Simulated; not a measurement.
**N2 (nitrogen) at HF/3-21G**

What is the electronic atomisation energy of N2 (nitrogen) at HF/3-21G? 

The results are computed with an electronic-structure code.

15 further runs of the same task are left out: 15 set aside as unsound or not needed.

**1. The molecule**

N2: 2 atoms, total charge 0, spin state singlet. As SMILES, `N#N`. Geometry: relaxed at PBE0-D4/def2-TZVP.

Bond lengths: N1–N2 1.090 Å.

**2. A single-point energy at HF/3-21G**

The input, run.yaml:

```yaml
crystal:
  periodic: [false, false, false]
  atoms:
    - {symbol: N, position_ang: [0.465500, -0.150300, 0.239800]}
    - {symbol: "N", position_ang: [-0.465500, 0.150300, -0.239800]}
basis:
  gaussian:
    orbitals: 3-21G.json
magnetization:
  spin_polarized: false
  initial_magnetization: 0
hamiltonian:
  xc: hf
accuracy: high
output: {orbitals: {seedname: orbitals}}
```

The basis set 3-21G is read from a file made from the Basis Set Exchange's data (not shown).

Started as:

```
$ dft run run.yaml --threads 1 --pin off --max-ram 3480MiB --events-out events.jsonl --progress --plain --runs-dir runs
```

Log:

```text
Warning: RAYON_NUM_THREADS=1 ignored (pool sized by the plan → 1); use --threads N
Functional definition: HF
  name "HF"
  exchange = exact_x
  correlation = 0
389 factors; integrals over basis functions are off by at most 7.2e-9 eV
mean field evaluation 1: about -2946.7970 eV, gradient 9.5e0 eV
mean field evaluation 2: about -2946.8093 eV, gradient 9.6e0 eV
mean field evaluation 4: about -2947.0152 eV, gradient 3.3e-1 eV
mean field evaluation 8: about -2947.0152 eV, gradient 4.7e-4 eV
mean field -2947.01517129 eV, -108.3008099863 hartree, gradient 6.7e-8 eV, S^2 0.000000; 0 other end points of the search recorded, 0 dependent functions left out
reference -2947.01517129 eV, -108.3008099863 hartree; 7, 7 occupied and 11, 11 virtual orbitals, 389 factors
Total energy: -2947.01517129 eV, -108.3008099863 hartree
```

Run time: 0.08 s. Hardware: 1 thread of Arm Neoverse V1, shared host.

**3. The N atom, same level**

The input, molecule.yaml:

```yaml
crystal:
  periodic: [false, false, false]
  atoms:
    - {symbol: N, position_ang: [0.000000, 0.000000, 0.000000]}
basis:
  gaussian:
    orbitals: 3-21G.json
magnetization:
  spin_polarized: true
  initial_magnetization: 3
hamiltonian:
  xc: hf
accuracy: high
```

The basis set 3-21G is read from a file made from the Basis Set Exchange's data (not shown).

Run the same way, it converges to -54.10539 Eh (log not shown).

**4. Outcome**

Level: HF/3-21G.

| quantity | value |
| --- | --- |
| molecule: total energy | -108.30081 Eh |
| molecule: HOMO energy | -16.75 eV |
| molecule: LUMO energy | 4.96 eV |
| molecule: HOMO–LUMO gap | 21.70 eV |
| N atom: total energy | -54.10539 Eh |
| N atom: ⟨S²⟩ | 3.752 |
| electronic atomisation energy | 2.450 eV |

In words: Taking the molecule apart into free atoms costs 2.45 eV (56 kcal/mol), before zero-point energy and without spin-orbit coupling. Hartree–Fock lacks the correlation of the bonding pairs, which as a rule makes this value much too low; in minimal bases other errors can mask that. The basis has no polarisation functions, which makes bonds too weak.
